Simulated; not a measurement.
# TaTi4: a trial structure relaxed

Aim: relax a trial structure of TaTi4 and see where it ends.

Method: DFT PBE, scalar-relativistic, plane waves, PAW.

1 further run of the same task is left out (it didn't finish).

### 1 The structure to begin with

It takes space group Pm-3m (No. 221, cubic). Conventional cell: a = 5.146 Å, b = 5.146 Å, c = 5.146 Å, α = 90.00°, β = 90.00°, γ = 90.00°. Ti (site symmetry 4/mmm) has 2 Ti at 2.57 Å as nearest neighbours. Around Ti (site symmetry m-3m) lie 6 Ti at 2.57 Å. Ta (site symmetry m-3m) has 12 Ti at 3.64 Å as nearest neighbours.

Structure file:

```
CELL_PARAMETERS angstrom
5.14641 0.00000 0.00000
0.00000 5.14641 0.00000
0.00000 0.00000 5.14641
ATOMIC_POSITIONS crystal
Ti 0.50000 0.00000 0.00000
Ti 0.00000 0.50000 0.00000
Ti 0.00000 0.00000 0.50000
Ti 0.00000 0.00000 0.00000
Ta 0.50000 0.50000 0.50000
```

A structure generator made this guess: random cell by space group and Wyckoff sites (Pm-3m, No. 221). Lengths come from tabulated atomic sizes and are only a guess.

### 2 Probe: one point on a coarse mesh

Contents of input.yaml:

```yaml
crystal:
  lattice:
    - [5.14640845, 0.0, 0.0]
    - [0.0, 5.14640845, 0.0]
    - [0.0, 0.0, 5.14640845]
  atoms:
    - { symbol: Ti, position: [0.5, 0.0, 0.0] }
    - { symbol: Ti, position: [0.0, 0.5, 0.0] }
    - { symbol: Ti, position: [0.0, 0.0, 0.5] }
    - { symbol: Ti, position: [0.0, 0.0, 0.0] }
    - { symbol: Ta, position: [0.5, 0.5, 0.5] }
basis:
  ecutwfc: 420
kpoints:
  mp_grid: { grid: [4, 4, 4] }
hamiltonian:
  xc: pbe
scf:
  occupations: { method: gaussian, width: 0.1 }
  lower_state_search: "off"
output:
  forces: true
  stress: true
  eigenvalues: true
```

Run with:

```sh
$ dft run input.yaml --threads 1 --pin off --max-ram 2560MiB --backend cpu --events-out ev --progress --plain --runs-dir out
```

What it wrote (excerpt; [...] marks lines left out):

```text
Warning: RAYON_NUM_THREADS=1 ignored (pool sized by the plan → 1); use --threads N
[...]
Pseudopotentials: kind: paw
Pseudopotential: Ti, paw, valence charge 12, recommended cutoff 420 eV (normal), Ti.paw
Pseudopotential: Ta, paw, valence charge 13, recommended cutoff 420 eV (normal), Ta.paw
Functional definition: PBE
[...]
Crystal: 5 atoms, lattice volume = 136.305 Å³
Basis set: ecut = 420 eV, 2601 PW (Γ), exchange–correlation on 72×72×72 points (8 copies of the dense FFT grid, shifted against one another)
Bands: 37, of which v1, the nominal top of the filled ones, is band 31 counted from 1 (30 counted from 0)
Symmetry: 48 space group operations
Space group: Pm-3m (ITA 221), of the structure as read, at distance tolerance 5.1e-5 Å
[...]
SCF converged after 8 iterations
Free energy (F): -19923.131173 eV
[...]
E sigma→0 (E₀):  -19923.104544 eV
Entropy (-TS):   -0.053258 eV (-10.652 meV/atom)
Fermi energy:    8.141155 eV
[...]
--- Forces (eV/Å), atoms counted from 1 ---
  atom   1  Ti     0.00000000    -0.00000000     0.00000000
  atom   2  Ti     0.00000000    -0.00000000     0.00000000
  atom   3  Ti     0.00000000     0.00000000    -0.00000000
  atom   4  Ti    -0.00000000     0.00000000    -0.00000000
  atom   5  Ta     0.00000000    -0.00000000     0.00000000
[...]
--- Stress (GPa, compression-positive) ---
      -17.359848      -0.000000      -0.000000
        0.000000     -17.359848       0.000000
        0.000000       0.000000     -17.359848
  P = ⅓ Tr σ = -17.3598 GPa (-173.598 kbar)
--- Band table (eV; the first three rows and the last of 10) ---
[...]
```

Run time: 1.6 s. Hardware: 1 thread of Intel Xeon 6975P-C (Granite Rapids), shared host; peak memory 0.42 GiB.

From the probe: pressure -17.4 GPa, largest force 0.00 eV/Å, gap on this mesh none (metal). A guess like this is first relaxed loosely on the coarse mesh.

(Continued in part 2 of 3.)
